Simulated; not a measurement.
# MoWO4: random occupations of a lattice, part 2 of 4

The task, for MoWO4: place the elements on a lattice in several ways and compare the relaxed cells.

DFT PBE, scalar-relativistic, plane waves, PAW. The steps go on from the part before.

### Step 4. Single point of the final cell

The input, input.yaml:

```yaml
crystal:
  lattice:
    - [0.009389, -4.96661, 2.722744]
    - [-4.966498, 0.009351, 2.722718]
    - [-4.95635, -4.95638, -2.721508]
  atoms:
    - { symbol: O, position: [0.2397803888, 0.239864655, 0.4798147614] }
    - { symbol: O, position: [0.5731031496, 0.5732022708, 0.1464837627] }
    - { symbol: O, position: [0.9064336345, 0.9065237412, 0.8131581506] }
    - { symbol: O, position: [0.0923233508, 0.0923759518, 0.1857618545] }
    - { symbol: O, position: [0.4256694396, 0.4257049499, 0.8524213978] }
    - { symbol: O, position: [0.7590109294, 0.7590486695, 0.519083665] }
    - { symbol: O, position: [0.6169013411, 0.0486251345, 0.166118619] }
    - { symbol: O, position: [0.9502375568, 0.3819618035, 0.832782058] }
    - { symbol: O, position: [0.2835710902, 0.7152974602, 0.4994525597] }
    - { symbol: O, position: [0.0485426426, 0.6169480613, 0.1661150758] }
    - { symbol: O, position: [0.3818714439, 0.9502814035, 0.8327870779] }
    - { symbol: O, position: [0.7152058011, 0.2836170438, 0.4994509939] }
    - { symbol: Mo, position: [0.3327000276, 0.3327689718, 0.1661379747] }
    - { symbol: Mo, position: [0.6660275723, 0.6661001724, 0.832811308] }
    - { symbol: Mo, position: [0.999353469, 0.9994316956, 0.4994737542] }
    - { symbol: W, position: [0.3326877891, 0.3327637692, 0.6661407709] }
    - { symbol: W, position: [0.6660279756, 0.666100369, 0.3328093767] }
    - { symbol: W, position: [0.9993641939, 0.999428375, 0.9994696428] }
basis:
  ecutwfc: 420
kpoints:
  mp_grid: { grid: [7, 7, 5] }
hamiltonian:
  xc: pbe
scf:
  occupations: { method: gaussian, width: 0.1 }
  n_extra_bands: 9
output:
  forces: true
  stress: true
  eigenvalues: true
  populations: true
  dos:
    method: { smearing: { sigma: 0.1, scheme: gaussian } }
    projected: true
    de: 0.02
  write_density: true
  write_potential: true
  elf: true
  volumetric_format: npy
```

Command:

```bash
dft run input.yaml --threads 4 --pin off --max-ram 9216MiB --backend cpu --events-out ev --progress --plain --runs-dir out
```

Log (excerpt; [...] marks lines left out):

```text
Warning: at least one further symmetry operation maps every atom of the structure, as the run holds it, onto an atom to within 2.46e-5 (fractional), and is not used: no operation is sought that the atoms, as the run holds them, miss by more than 2.00e-5, twice crystal.symmetry.tolerance [...]
Warning: RAYON_NUM_THREADS=4 ignored (pool sized by the plan → 4); use --threads N
scf.n_extra_bands = 9 over 78 filled bands (N_el = 156.0): the run solves 87 bands
[...]
Pseudopotentials: kind: paw
Pseudopotential: O, paw, valence charge 6, recommended cutoff 420 eV (normal), O.paw
[...]
        0.048244       0.047468      -0.019665
  P = ⅓ Tr σ = 0.1389 GPa (1.389 kbar)
--- Band table (eV; the first three rows and the last of 123) ---
[...]
--- Löwdin populations: 18 sites ---
  site symbol       q [e]
     0      O      6.6025
     1      O      6.6025
     2      O      6.6025
     3      O      6.6025
     4      O      6.6025
     5      O      6.6025
     6      O      6.6022
     7      O      6.6022
     8      O      6.6022
     9      O      6.6022
    10      O      6.6022
    11      O      6.6022
    12     Mo     12.8053
    13     Mo     12.8053
    14     Mo     12.8053
    15      W     12.5735
    16      W     12.5735
    17      W     12.5735
  spilling = 0.004072 (of n_electrons = 156.000000)
```

Run time: 25 s. Hardware: 4 threads of AMD EPYC 9R45 (Zen 5), shared host; peak memory 1.8 GiB.

By site:

```tsv
atom	Löwdin electrons
O1	6.60
O2	6.60
O3	6.60
O4	6.60
O5	6.60
O6	6.60
O7	6.60
O8	6.60
O9	6.60
O10	6.60
O11	6.60
O12	6.60
Mo13	12.81
Mo14	12.81
Mo15	12.81
W16	12.57
W17	12.57
W18	12.57
```

The Löwdin counts miss 0.64 of the 156 electrons, which the atomic orbitals do not span, so they are no charges.

From dos.tsv and pdos.tsv, broadened by 0.1 eV: states an atom by window (eV from the Fermi level), up to where the solved bands end:

```tsv
from	to	total	O 2p	Mo 4d	W 5d	O 2s	W 6s
-8	-7	0.744	0.486	0.095	0.126	0.007	0.012
-7	-6	0.666	0.477	0.075	0.083	0.009	0.005
-6	-5	0.691	0.534	0.065	0.064	0.009	0.003
-5	-4	0.890	0.739	0.072	0.056	0.005	0.001
-4	-3	0.663	0.603	0.029	0.021	0.002	0.000
-3	-2	0.113	0.070	0.024	0.017	0.000	0.000
-2	-1	0.181	0.045	0.069	0.063	0.001	0.001
-1	0	0.415	0.071	0.201	0.134	0.002	0.001
0	1	0.402	0.077	0.207	0.105	0.003	0.002
```

The projections are the largest ones alone and need not add up to the total; deeper states lie under the table's range.

Density in a lattice plane of the grid's cell (edges 5.66 and 5.66 Å, at 0.166 of the third edge), which holds O and Mo.

Ten even steps from ' ' (0.03 e/Å³) to '@' (7.18 e/Å³):
```
                          ..::----::..          
                              ....              
                                                
                                                
......                                        ..
====--..                ......              ..::
##@@##==..            ..--==--::..          ..==
##@@%%++::            ::++%%%%++::          ..--
--****==..            ::++%%@@**--..          ..
....::....  ......    ..--++**==::              
          ..--====::..  ....::....              
        ..--++##%%**--..                        
        ..--##%%%%%%**--..                      
          ::++%%%%%%##--..                      
          ..::++##**++::..                      
..::--::........::--::........                  
::++##**--..            ..::--::..            ..
::**@@@@++::            ::==####++::          ..
..==**##++::            ::++@@@@##--..          
  ..::::::..            ..--**%%**--..          
```
Columns run along the first of these edges and rows up along the second, over one cell in 24 and 20 even steps from the bottom left corner. Atoms in the plane (fractional): O at (0.57, 0.57), O at (0.09, 0.09), O at (0.62, 0.05), O at (0.05, 0.62), Mo at (0.33, 0.33).

ELF in the same plane.

Ten even steps from ' ' (0.01) to '@' (0.83):
```
::==**%%%%##++::      --**@@@@@@@@%%**--::::::::
....::--====::..        ::++######++----------::
..........                ..::::::::::--==--::::
--==--::..            ............::------------
%%%%%%**==..      ..--++++++--::..::----::--==**
@@@@@@@@##==..    --**%%@@@@%%++--::::::::--##%%
##++##@@@@**::  ..==%%@@@@@@@@@@**--......==%%@@
##==**@@@@##::....==%%@@%%****@@@@**::....==%%@@
@@%%@@@@@@++::....::##@@%%++++%%@@%%==....--##@@
@@@@@@%%++::::----::--##@@@@%%@@@@%%++..  ..==##
++****--::--**%%%%**::::**@@@@@@@@%%++..    ..--
........--**%%%%%%%%**--::==**##**++::          
      ..==%%%%**==**%%**--....::....            
------::::**%%##++**%%##--....              ..::
##%%%%**--::++%%%%%%%%++::::::::..        ..--**
@@@@@@@@%%==::==**##++::--++####**==..    ::++%%
@@@@##%%@@%%==::::::::--##@@@@@@@@%%++..  ::++@@
@@%%++++%%@@##--....::**@@@@####@@@@##--....==%%
%%@@%%##@@@@%%==..  ::##@@@@++==**@@%%==....::++
++%%@@@@@@@@##==..  ..**@@@@%%**##@@%%==......::
```
Columns run along the first of these edges and rows up along the second, over one cell in 24 and 20 even steps from the bottom left corner. Atoms in the plane (fractional): O at (0.57, 0.57), O at (0.09, 0.09), O at (0.62, 0.05), O at (0.05, 0.62), Mo at (0.33, 0.33).

Both are smooth fields of the valence electrons: close to the nuclei they are not physical.

Maxima of ELF outside the ion cores: 0.84 in the shell around O, 0.6 Å from O; 0.83 beside O, off the lines to its neighbours, 0.6 Å from O; 0.82 on the O–Mo line, 0.7 Å from O.

(Part 2 of 4 ends here.)
